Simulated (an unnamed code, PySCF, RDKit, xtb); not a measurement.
# AlBGeH4: from the formula to a structure, part 2 of 2

Task: start from the formula AlBGeH4, draw up candidate structures, narrow them down in stages, and characterise the one that lies lowest at 298.15 K.

xtb, the unnamed code and PySCF; isolated molecules.

### Step 9. Last filter: a higher level

Single points at CCSD(T)/def2-TZVP on the refined geometries decide the order.

c158a, CCSD(T)/def2-TZVP:

input.yaml reads:

```yaml
crystal:
  periodic: [false, false, false]
  atoms:
    - symbol: Al
      position_ang: [-0.584844, 1.483540, 2.336379]
    - symbol: B
      position_ang: [-1.460947, 1.012112, 0.580261]
    - symbol: Ge
      position_ang: [-2.430345, -0.089312, 1.994366]
    - symbol: H
      position_ang: [-0.387915, 1.657313, 0.466784]
    - symbol: H
      position_ang: [-2.085288, 1.082593, -0.444048]
    - symbol: H
      position_ang: [0.681065, 2.224747, 2.901849]
    - symbol: H
      position_ang: [-1.228536, 0.160945, 3.255265]
basis:
  gaussian:
    orbitals: def2-TZVP
correlation:
  method: ccsd_t
  frozen_orbitals: {H: 0, B: 1, Al: 5, Ge: 9}
```

Started as:

```sh
$ dft run input.yaml --threads 1 --pin off --max-ram 2610MiB --events-out events.jsonl --progress --plain --runs-dir runs
```

The program printed, cut to the lines that bear on the results:

```text
Warning: RAYON_NUM_THREADS=1 ignored (pool sized by the plan → 1); use --threads N
Functional definition: HF
  name "HF"
[...]
944 factors; integrals over basis functions are off by at most 9.7e-4 eV
[...]
mean field -63790.12390226 eV, -2344.2438149090 hartree, gradient 2.0e-6 eV, S^2 0.000000; 0 other end points of the search recorded, 0 dependent functions left out
15 core orbitals not correlated: weight in the atoms' cores, before any rotation towards them, 1.000 or more for the frozen orbitals, at most 0.000 for the correlated occupied ones
reference -63790.12390226 eV, -2344.2438149090 hartree; 12, 12 occupied and 113, 113 virtual orbitals, 944 factors
second order -11.95596297 eV of doubles, -0.00000000 eV of singles
cycle   1  -12.19619968 eV  change   -2.4e-1 eV  update   1.0e-1
[...]
cycle   9  -12.71432691 eV  change    1.6e-5 eV  update   2.7e-5
perturbative correction -0.62512415 eV, -0.0229728890 hartree
Total energy: -63803.46335332 eV, -2344.7340306937 hartree
```

Run time: 30 s. Hardware: 1 thread of Arm Neoverse V1, shared host; peak memory 0.76 GiB.

### Step 10. c289 at CCSD(T)/def2-TZVP

input.yaml reads:

```yaml
basis:
  gaussian:
    orbitals: def2-TZVP
crystal:
  periodic: [false, false, false]
  atoms:
    - {symbol: Al, position_ang: [-0.959251, 0.709914, 0.099183]}
    - {symbol: B, position_ang: [1.219032, 0.391832, -0.423165]}
    - {symbol: Ge, position_ang: [0.901478, -1.647363, 0.017499]}
    - {symbol: H, position_ang: [2.343993, 0.670531, -0.770035]}
    - {symbol: H, position_ang: [-0.691233, -1.398951, 0.398472]}
    - {symbol: H, position_ang: [0.411213, 0.768608, -1.317363]}
    - {symbol: H, position_ang: [0.914797, 1.094419, 0.581108]}
correlation:
  method: ccsd_t
  frozen_orbitals: {H: 0, B: 1, Al: 5, Ge: 9}
```

Started as:

```sh
$ dft run input.yaml --threads 1 --pin off --max-ram 2610MiB --events-out events.jsonl --progress --plain --runs-dir runs
```

The program printed, cut to the lines that bear on the results:

```text
Warning: RAYON_NUM_THREADS=1 ignored (pool sized by the plan → 1); use --threads N
[... 2 set-up lines as earlier in the session ...]
[...]
946 factors; integrals over basis functions are off by at most 1.1e-3 eV
[...]
mean field -63789.90202380 eV, -2344.2356610261 hartree, gradient 5.3e-6 eV, S^2 0.000000; 1 other end points of the search recorded, 0 dependent functions left out; unrestricted orbitals would lower it
15 core orbitals not correlated: weight in the atoms' cores, before any rotation towards them, 1.000 or more for the frozen orbitals, at most 0.000 for the correlated occupied ones
reference -63789.90202380 eV, -2344.2356610261 hartree; 12, 12 occupied and 113, 113 virtual orbitals, 946 factors
second order -11.58066037 eV of doubles, -0.00000000 eV of singles
cycle   1  -12.05903214 eV  change   -4.8e-1 eV  update   1.1e-1
[...]
cycle  10  -12.60614440 eV  change    1.4e-5 eV  update   9.4e-6
perturbative correction -0.53940743 eV, -0.0198228575 hartree
Total energy: -63803.04757563 eV, -2344.7187511456 hartree
```

Wall time 33 s (1 thread of Arm Neoverse V1, shared host); peak memory 0.76 GiB.

For c289, c928 the log finds that unrestricted Hartree-Fock orbitals lie lower, a sign to watch the closed-shell reference there.

### Step 11. Free energies and the winner

Energies in kcal/mol from c158a; G adds the thermal terms to the CCSD(T)/def2-TZVP energy.

| label | SMILES | spin | PBE0-D3(BJ)/def2-SVP | HF/def2-TZVP | MP2/def2-TZVP | CCSD(T)/def2-TZVP | G | share at equilibrium | T1 |
| --- | --- | --- | --- | --- | --- | --- | --- | --- | --- |
| c158a | [H]1[BH]2[Ge]3[H][AlH]123 ‡ | singlet | 0.0 | 0.0 | 0.0 | 0.0 | 0.0 | 100.0 % | 0.015 |
| c289 | [GeH][BH]1[H][Al][H]1 ‡ | singlet | 8.6 | 5.1 | 13.8 | 9.6 | 9.9 | < 0.1 % | 0.015 |
| c928 | [H]1[Al]2[H][Ge]1[BH2]2 ‡ | singlet | 20.9 | 17.0 | 24.6 | 19.8 | 20.0 | < 0.1 % | 0.021 |

‡ marks the bonded skeleton alone, with all bonds drawn single: no Lewis structure was assigned that passes a check against the bond lengths.

Lowest found: c158a, `[H]1[BH]2[Ge]3[H][AlH]123` ‡, a singlet of point group C1. Bond lengths: Al1–B2 2.018 Å, Al1–Ge3 2.449 Å, B2–Ge3 2.038 Å, B2–H4 1.257 Å, B2–H5 1.202 Å, Al1–H6 1.572 Å, Al1–H7 1.734 Å. Some angles: Al1–B2–Ge3 74.3°, B2–Al1–Ge3 53.2°, Al1–Ge3–B2 52.5°, Al1–B2–H4 65.7°, Al1–B2–H5 162.5°, Ge3–B2–H4 138.2°, Ge3–B2–H5 112.1°, B2–Al1–H6 140.6°, B2–Al1–H7 97.0°, Ge3–Al1–H6 163.7°. H7 bridges Al1 and Ge3 (1.734 and 1.760 Å).

```xyz
7

Al   -0.5848    1.4835    2.3364
B    -1.4609    1.0121    0.5803
Ge   -2.4303   -0.0893    1.9944
H    -0.3879    1.6573    0.4668
H    -2.0853    1.0826   -0.4440
H     0.6811    2.2247    2.9018
H    -1.2285    0.1609    3.2553
```

‡ marks the bonded skeleton alone, with all bonds drawn single: no Lewis structure was assigned that passes a check against the bond lengths.

### Step 12. Density, orbitals and dipole (PBE0/def2-TZVPD)

input.yaml reads:

```yaml
crystal:
  periodic: [false, false, false]
  atoms:
    - {symbol: Al, position_ang: [-0.584844, 1.483540, 2.336379]}
    - {symbol: B, position_ang: [-1.460947, 1.012112, 0.580261]}
    - {symbol: Ge, position_ang: [-2.430345, -0.089312, 1.994366]}
    - {symbol: H, position_ang: [-0.387915, 1.657313, 0.466784]}
    - {symbol: H, position_ang: [-2.085288, 1.082593, -0.444048]}
    - {symbol: H, position_ang: [0.681065, 2.224747, 2.901849]}
    - {symbol: H, position_ang: [-1.228536, 0.160945, 3.255265]}
basis:
  gaussian:
    orbitals: def2-TZVPD
hamiltonian:
  xc: pbe0
output: {forces: true, orbitals: {seedname: orbitals}}
```

Started as:

```sh
$ dft run input.yaml --threads 1 --pin off --max-ram 2610MiB --events-out events.jsonl --progress --plain --runs-dir runs
```

The program printed, cut to the lines that bear on the results:

```text
Warning: RAYON_NUM_THREADS=1 ignored (pool sized by the plan → 1); use --threads N
[... 2 set-up lines as earlier in the session ...]
[...]
1089 factors; their error is unknown
[...]
mean field -63844.56756933 eV, -2346.2445827705 hartree, gradient 6.5e-5 eV, S^2 0.000000; 0 other end points of the search recorded, 0 dependent functions left out
[...]
reference -63844.56760383 eV, -2346.2445840385 hartree; 27, 27 occupied and 143, 143 virtual orbitals, 1089 factors
[...]
Atom 2 at    -2.430345    -0.089312     1.994366 Å, force     0.056207     0.055279    -0.014472 eV/Å
Atom 3 at    -0.387915     1.657313     0.466784 Å, force    -0.145507    -0.092889     0.036108 eV/Å
Atom 4 at    -2.085288     1.082593    -0.444048 Å, force     0.170376    -0.020995     0.263397 eV/Å
Atom 5 at     0.681065     2.224747     2.901849 Å, force    -0.040351    -0.011440    -0.021872 eV/Å
Atom 6 at    -1.228536     0.160945     3.255265 Å, force     0.003204     0.012008    -0.020445 eV/Å
Dipole moment:     0.199183     0.131063     0.155499 e Å
```

It took 9.3 s on 1 thread of Arm Neoverse V1, shared host.

### Step 13. Frequencies after a tight-binding relaxation (GFN2-xTB)

start.xyz reads:

```xyz
7
c158a
Al    -0.584844     1.483540     2.336379
B     -1.460947     1.012112     0.580261
Ge    -2.430345    -0.089312     1.994366
H     -0.387915     1.657313     0.466784
H     -2.085288     1.082593    -0.444048
H      0.681065     2.224747     2.901849
H     -1.228536     0.160945     3.255265
```

Started as:

```sh
$ xtb start.xyz --gfn 2 --ohess tight
```

The program printed, cut to the lines that bear on the results:

```text
[...]
         ::                     SUMMARY                     ::
         :::::::::::::::::::::::::::::::::::::::::::::::::::::
         :: total energy              -6.218537809997 Eh    ::
         :: gradient norm              0.000158683445 Eh/a0 ::
         :: HOMO-LUMO gap              1.693838393691 eV    ::
         ::.................................................::
         :: SCC energy                -6.260852451373 Eh    ::
         :: -> isotropic ES            0.032570099439 Eh    ::
         :: -> anisotropic ES          0.002078648022 Eh    ::
         :: -> anisotropic XC         -0.002758163736 Eh    ::
         :: -> dispersion             -0.004466728465 Eh    ::
         :: repulsion energy           0.042314641375 Eh    ::
         :: add. restraining           0.000000000000 Eh    ::
         :: total charge               0.000000000000 e     ::
         :::::::::::::::::::::::::::::::::::::::::::::::::::::
[...]
          | TOTAL ENERGY               -6.218537809944 Eh   |
          | TOTAL ENTHALPY             -6.182035040289 Eh   |
          | TOTAL FREE ENERGY          -6.216692360956 Eh   |
          | GRADIENT NORM               0.000158424379 Eh/α |
[...]
```

### Step 14. Electronic excitations (TD-B3LYP/def2-SVPD)

An in-house driver calls PySCF's response routines at TD-B3LYP/def2-SVPD; it has no typed input.

The program printed:

```text
coarse grid: 28840 points
cycle   1  E = -2346.2960680936  dE = -4.453e-01  |g| = 4.993e-01  |ddm| = 2.898e+00
cycle   2  E = -2346.1969771057  dE =  9.909e-02  |g| = 6.892e-01  |ddm| = 1.608e+00
cycle   3  E = -2346.3543856955  dE = -1.574e-01  |g| = 1.017e-01  |ddm| = 1.157e+00
cycle   4  E = -2346.3589825327  dE = -4.597e-03  |g| = 3.086e-02  |ddm| = 2.420e-01
cycle   5  E = -2346.3593361952  dE = -3.537e-04  |g| = 1.244e-02  |ddm| = 6.795e-02
cycle   6  E = -2346.3594100084  dE = -7.381e-05  |g| = 3.597e-03  |ddm| = 2.889e-02
cycle   7  E = -2346.3594137759  dE = -3.768e-06  |g| = 4.605e-04  |ddm| = 6.346e-03
final grid: 57624 points
cycle   8  E = -2346.3593965710  dE =  7.720e-08  |g| = 6.586e-04  |ddm| = 2.636e-03
cycle   9  E = -2346.3593961423  dE =  4.287e-07  |g| = 1.200e-03  |ddm| = 2.674e-03
cycle  10  E = -2346.3593967493  dE = -6.069e-07  |g| = 9.554e-05  |ddm| = 1.836e-03
cycle  11  E = -2346.3593967522  dE = -2.962e-09  |g| = 1.702e-05  |ddm| = 1.826e-04
cycle  12  E = -2346.3593967523  dE = -9.140e-11  |g| = 4.186e-06  |ddm| = 3.409e-05
converged SCF energy = -2346.3593967523

Static polarisability (au): isotropic 89.673, principal 69.973 88.968 110.080

Singlet excitations
state   eV       nm        f      main configurations
  1   3.8445    322.5   0.04549   H->L 0.50, H->L+2 0.29, H->L+1 0.15
  2   3.9914    310.6   0.06910   H->L+1 0.42, H->L 0.36, H->L+2 0.16
  3   4.3492    285.1   0.06528   H->L+2 0.50, H->L+1 0.33, H-1->L+1 0.09
  4   4.7558    260.7   0.04428   H-1->L 0.87
  5   4.9817    248.9   0.02382   H-1->L+1 0.53, H->L+3 0.30, H-1->L+2 0.11
  6   5.1670    240.0   0.06596   H->L+3 0.49, H->L+4 0.20, H-1->L+1 0.20
  7   5.2396    236.6   0.03211   H->L+4 0.73, H->L+3 0.15
  8   5.4211    228.7   0.11835   H-1->L+2 0.79, H-1->L+1 0.12

Triplet excitations (Tamm-Dancoff, eV): 2.6301 3.1588 3.6699
```

The roots found:

| excited state | energy (eV) | strength |
| --- | --- | --- |
| 1 | 3.845 | 0.0455 |
| 2 | 3.991 | 0.0691 |
| 3 | 4.349 | 0.0653 |
| 4 | 4.756 | 0.0443 |
| 5 | 4.982 | 0.0238 |
| 6 | 5.167 | 0.0660 |
| 7 | 5.240 | 0.0321 |
| 8 | 5.421 | 0.1183 |

### Step 15. NMR shieldings (GIAO PBE0/pcSseg-1)

An in-house driver calls PySCF's response routines at GIAO PBE0/pcSseg-1; it has no typed input.

The program printed:

```text
coarse grid: 28840 points
cycle   1  E = -2345.9179956839  dE = -5.025e-01  |g| = 8.581e-01  |ddm| = 2.636e+00
cycle   2  E = -2345.8391128294  dE =  7.888e-02  |g| = 9.094e-01  |ddm| = 1.341e+00
cycle   3  E = -2345.9803689849  dE = -1.413e-01  |g| = 1.763e-01  |ddm| = 1.077e+00
cycle   4  E = -2345.9919141398  dE = -1.155e-02  |g| = 5.525e-02  |ddm| = 3.497e-01
cycle   5  E = -2345.9931287038  dE = -1.215e-03  |g| = 6.154e-03  |ddm| = 8.383e-02
cycle   6  E = -2345.9931404577  dE = -1.175e-05  |g| = 2.903e-03  |ddm| = 1.473e-02
cycle   7  E = -2345.9931434974  dE = -3.040e-06  |g| = 1.096e-03  |ddm| = 5.951e-03
final grid: 57624 points
cycle   8  E = -2345.9931405985  dE =  4.346e-07  |g| = 1.567e-03  |ddm| = 4.181e-03
cycle   9  E = -2345.9931394649  dE =  1.134e-06  |g| = 2.407e-03  |ddm| = 5.857e-03
cycle  10  E = -2345.9931414799  dE = -2.015e-06  |g| = 7.671e-05  |ddm| = 3.531e-03
cycle  11  E = -2345.9931414816  dE = -1.639e-09  |g| = 2.309e-05  |ddm| = 1.453e-04
cycle  12  E = -2345.9931414818  dE = -2.101e-10  |g| = 3.944e-06  |ddm| = 3.857e-05
converged SCF energy = -2345.9931414818

GIAO shielding tensors (ppm)
atom      isotropic    diamagn.    paramagn.     s11        s22        s33       span
  0 Al     411.767     796.849    -385.082    266.467    341.877    626.957    360.490
  1 B       68.812     198.331    -129.519    -44.519     86.988    163.966    208.484
  2 Ge    1333.230    2758.499   -1425.270    247.383   1848.956   1903.350   1655.967
  3 H       23.939      33.689      -9.750     12.372     27.130     32.314     19.942
  4 H       24.415      29.261      -4.846     18.994     24.850     29.402     10.407
  5 H       25.974      27.467      -1.493     22.631     23.028     32.263      9.632
  6 H       28.628      27.666       0.962     25.766     27.309     32.811      7.045
```

Isotropic shieldings (absolute, not shifts):

| atoms | shielding (ppm) |
| --- | --- |
| Al1 | 411.8 |
| B2 | 68.8 |
| Ge3 | 1333.2 |
| H4 | 23.94 |
| H5 | 24.42 |
| H6 | 25.97 |
| H7 | 28.63 |

### Step 16. The cation at the same geometry (PBE0/def2-TZVPD)

input.yaml: that of step 12 with these lines changed.

```diff
@@ -13,4 +13,7 @@
     orbitals: def2-TZVPD
+total_charge: 1
+magnetization:
+  spin_polarized: true
+  initial_magnetization: 1
 hamiltonian:
   xc: pbe0
-output: {forces: true, orbitals: {seedname: orbitals}}
```

Started as:

```sh
$ dft run input.yaml --threads 1 --pin off --max-ram 2610MiB --events-out events.jsonl --progress --plain --runs-dir runs
```

The program printed, cut to the lines that bear on the results:

```text
Warning: RAYON_NUM_THREADS=1 ignored (pool sized by the plan → 1); use --threads N
[... 2 set-up lines as earlier in the session ...]
[...]
1089 factors; their error is unknown
[...]
mean field -63836.41530735 eV, -2345.9449926687 hartree, gradient 5.3e-5 eV, S^2 0.756864; 2 other end points of the search recorded, 0 dependent functions left out
reference -63836.41534030 eV, -2345.9449938796 hartree; 27, 26 occupied and 143, 144 virtual orbitals, 1089 factors
Total energy: -63836.41534030 eV, -2345.9449938796 hartree
```

It took 18 s on 1 thread of Arm Neoverse V1, shared host.

Difference from the parent: 8.15 eV.

### Step 17. The anion at the same geometry (PBE0/def2-TZVPD)

input.yaml reads:

```yaml
crystal:
  periodic: [false, false, false]
  atoms:
    - symbol: Al
      position_ang: [-0.584844, 1.483540, 2.336379]
    - symbol: B
      position_ang: [-1.460947, 1.012112, 0.580261]
    - symbol: Ge
      position_ang: [-2.430345, -0.089312, 1.994366]
    - symbol: H
      position_ang: [-0.387915, 1.657313, 0.466784]
    - symbol: H
      position_ang: [-2.085288, 1.082593, -0.444048]
    - symbol: H
      position_ang: [0.681065, 2.224747, 2.901849]
    - symbol: H
      position_ang: [-1.228536, 0.160945, 3.255265]
basis:
  gaussian: {orbitals: def2-TZVPD}
total_charge: -1
magnetization: {spin_polarized: true, initial_magnetization: 1}
hamiltonian: {xc: {name: PBE0}}
scf: {lower_state_search: off}
```

Started as:

```sh
$ dft run input.yaml --threads 1 --pin off --max-ram 2610MiB --events-out events.jsonl --progress --plain --runs-dir runs
```

The program printed, cut to the lines that bear on the results:

```text
Warning: RAYON_NUM_THREADS=1 ignored (pool sized by the plan → 1); use --threads N
[... 2 set-up lines as earlier in the session ...]
[...]
1089 factors; their error is unknown
[...]
mean field -63844.62502138 eV, -2346.2466940946 hartree, gradient 2.8e-6 eV, S^2 0.777504; 0 other end points of the search recorded, 0 dependent functions left out
reference -63844.62506144 eV, -2346.2466955669 hartree; 28, 27 occupied and 142, 143 virtual orbitals, 1089 factors
Total energy: -63844.62506144 eV, -2346.2466955669 hartree
Checks for a lower state left out: stability, starts, cluster_reference, orbital_swaps, neighbouring_geometries, increment
```

Run time: 13 s. Hardware: 1 thread of Arm Neoverse V1, shared host.

Parent less the species with the added electron: 0.06 eV.

### Step 18. The triplet at the same geometry (PBE0/def2-TZVPD)

input.yaml: that of step 17 with these lines changed.

```diff
@@ -18,6 +18,8 @@
 basis:
-  gaussian: {orbitals: def2-TZVPD}
-total_charge: -1
-magnetization: {spin_polarized: true, initial_magnetization: 1}
-hamiltonian: {xc: {name: PBE0}}
-scf: {lower_state_search: off}
+  gaussian:
+    orbitals: def2-TZVPD
+magnetization:
+  spin_polarized: true
+  initial_magnetization: 2
+hamiltonian:
+  xc: {name: PBE0}
```

Started as:

```sh
$ dft run input.yaml --threads 1 --pin off --max-ram 2610MiB --events-out events.jsonl --progress --plain --runs-dir runs
```

The program printed, cut to the lines that bear on the results:

```text
Warning: RAYON_NUM_THREADS=1 ignored (pool sized by the plan → 1); use --threads N
[... 2 set-up lines as earlier in the session ...]
[...]
1089 factors; their error is unknown
[...]
mean field -63842.06276623 eV, -2346.1525329547 hartree, gradient 2.4e-5 eV, S^2 2.009333; 4 other end points of the search recorded, 0 dependent functions left out
reference -63842.06280696 eV, -2346.1525344515 hartree; 28, 26 occupied and 142, 144 virtual orbitals, 1089 factors
Total energy: -63842.06280696 eV, -2346.1525344515 hartree
```

It took 24 s on 1 thread of Arm Neoverse V1, shared host.

It lies 2.50 eV above the singlet.

### Step 19. Stability of the closed-shell solution (PBE0/def2-SVP)

run.py reads:

```python
# AlBGeH4
from pyscf import gto, dft

molecule = gto.Mole()
molecule.atom = '''
Al    -0.584844     1.483540     2.336379
B     -1.460947     1.012112     0.580261
Ge    -2.430345    -0.089312     1.994366
H     -0.387915     1.657313     0.466784
H     -2.085288     1.082593    -0.444048
H      0.681065     2.224747     2.901849
H     -1.228536     0.160945     3.255265
'''
molecule.charge = 0
molecule.verbose = 3
molecule.max_memory = 1860
molecule.basis = 'def2-svp'
molecule.build()

calc0 = dft.RKS(molecule, xc='pbe0')
calc0 = calc0.density_fit(auxbasis='def2-universal-jkfit')
calc0.grids.level = 3
calc0.max_cycle = 100
calc0.kernel()
if not calc0.converged:
    calc0 = calc0.newton().run(calc0.mo_coeff, calc0.mo_occ)

etot = calc0.e_tot
print('E(%s) = %.9f' % ('PBE0', etot))
mo_i, mo_e, stable_i, stable_e = calc0.stability(internal=True, external=True, return_status=True)
print('stable: internal', stable_i, 'external', stable_e)
```

Started as:

```sh
$ OMP_NUM_THREADS=1 python run.py
```

The program printed:

```text
converged SCF energy = -2345.86927954996
E(PBE0) = -2345.869279550
<class 'pyscf.df.df_jk.DFRKS'> wavefunction is stable in the internal stability analysis
<class 'pyscf.df.df_jk.DFRKS'> wavefunction is stable in the real -> complex stability analysis
<class 'pyscf.df.df_jk.DFRKS'> wavefunction is stable in the RHF/RKS -> UHF/UKS stability analysis
stable: internal True external True
```

### Step 20. What came out

What follows sums up all 2 parts.

| quantity | value |
| --- | --- |
| lowest structure found | hydrogen-bridged, singlet, C1 |
| next finalist | [GeH][BH]1[H][Al][H]1 ‡, singlet, 9.9 kcal/mol higher in G |
| share at equilibrium, among the finalists | 100.0 % |
| funnel | 42 starts, 23 minima at GFN2-xTB, 15 screening runs, 6 relaxed, 3 ranked |
| harmonic wavenumbers, lowest and highest (PBE0-D3(BJ)/def2-SVP) | 133 and 2685 cm⁻¹ |
| rotational constants, same geometry | 0.467, 0.1239, 0.09832 cm⁻¹ |
| dipole moment (PBE0/def2-TZVPD) | 1.37 D |
| HOMO energy (PBE0/def2-TZVPD) | -6.30 eV |
| LUMO energy (PBE0/def2-TZVPD) | -1.59 eV |
| HOMO–LUMO gap (PBE0/def2-TZVPD) | 4.71 eV |
| lowest excitation (TD-B3LYP/def2-SVPD) | 3.84 eV (f = 0.045) |
| strongest of the states computed, same level | 5.42 eV (f = 0.118) |
| lowest triplet excitation, same level, Tamm-Dancoff | 2.63 eV |
| vertical ionisation energy | 8.15 eV |
| vertical electron affinity | 0.06 eV |
| vertical triplet less singlet | +2.50 eV |

In words: The lowest structure found is a hydrogen-bridged structure, in which H7 bridges Al1 and Ge3 (1.734 and 1.760 Å). Among the finalists first place is clear (9.9 kcal/mol); structures outside the list aren't covered. PBE0-D3(BJ)/def2-SVP, HF/def2-TZVP and MP2/def2-TZVP already put its bonding pattern lowest among the structures in one piece. A large T1 diagnostic among the finalists warns that one reference determinant may not suffice. It concerns: the finalist [H]1[Al]2[H][Ge]1[BH2]2 ‡ (singlet). Lowest found is not proven lowest: the search is finite, and each finalist counts with one conformer. Patterns outside the rules of the enumeration were met only by chance. The lowest isomer need not be the one that is made and kept in a bottle, which depends on barriers.

‡ marks the bonded skeleton alone, with all bonds drawn single: no Lewis structure was assigned that passes a check against the bond lengths.
